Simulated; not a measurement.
**YbS (P6_3/mmc, relaxed from a wurtzite start): equation of state**

Computed with an electronic-structure code (DFT PBEsol, scalar-relativistic, plane waves, PAW, unless a step's input says otherwise).

### Step 1. Starting point

The structure is hexagonal, space group P6_3/mmc (No. 194). Conventional cell: a = 4.646 Å, b = 4.646 Å, c = 5.455 Å, α = 90.00°, β = 90.00°, γ = 120.00°. Around Yb (site symmetry -6m2) lie 5 S at 2.68 to 2.73 Å. S (site symmetry -6m2) has 5 Yb at 2.68 to 2.73 Å as nearest neighbours.

As a file:

```cif
data_structure
_symmetry_space_group_name_H-M 'P6_3/mmc'
_symmetry_Int_Tables_number 194
_cell_length_a 4.6464
_cell_length_b 4.6464
_cell_length_c 5.4545
_cell_angle_alpha 90.000
_cell_angle_beta 90.000
_cell_angle_gamma 120.000
_cell_volume 101.98
loop_
_atom_site_label
_atom_site_type_symbol
_atom_site_symmetry_multiplicity
_atom_site_Wyckoff_symbol
_atom_site_fract_x
_atom_site_fract_y
_atom_site_fract_z
_atom_site_occupancy
Yb1 Yb 2 c 0.66667 0.33333 0.75000 1
S1 S 2 d 0.66667 0.33333 0.25000 1
```

An earlier run at PBEsol left this cell at 25.495 Å³/atom and 0.01 GPa (8×8×6 mesh).

Volume factors to run: 0.980, 1.020, 0.960, 1.040.

### Step 2. Volume × 0.980

The input, input.yaml:

```yaml
crystal:
  lattice:
    - [4.6151684523, 0.0, 0.0]
    - [-2.3075842262, 3.9968531224, 0.0]
    - [0.0, 0.0, 5.4179120924]
  atoms:
    - { symbol: Yb, position: [0.6666666667, 0.3333333333, 0.0626] }
    - { symbol: Yb, position: [0.3333333333, 0.6666666667, 0.5626] }
    - { symbol: S, position: [0.6666666667, 0.3333333333, 0.5626] }
    - { symbol: S, position: [0.3333333333, 0.6666666667, 0.0626] }
basis:
  ecutwfc: 420
  ecutrho_ratio: 4
kpoints:
  mp_grid: { grid: [8, 8, 6] }
hamiltonian:
  xc: pbesol
scf:
  occupations: { method: gaussian, width: 0.05 }
output:
  forces: true
  stress: true
  eigenvalues: true
relax:
  f_tol: 0.01
  max_steps: 40
  cell: { stress_tol: 0.1, fix: [volume] }
```

**Question.** How long does this run take on 4 threads of an Arm CPU, shared host, and how much memory does it need?

About 15 s, with a peak of 0.49 GiB.
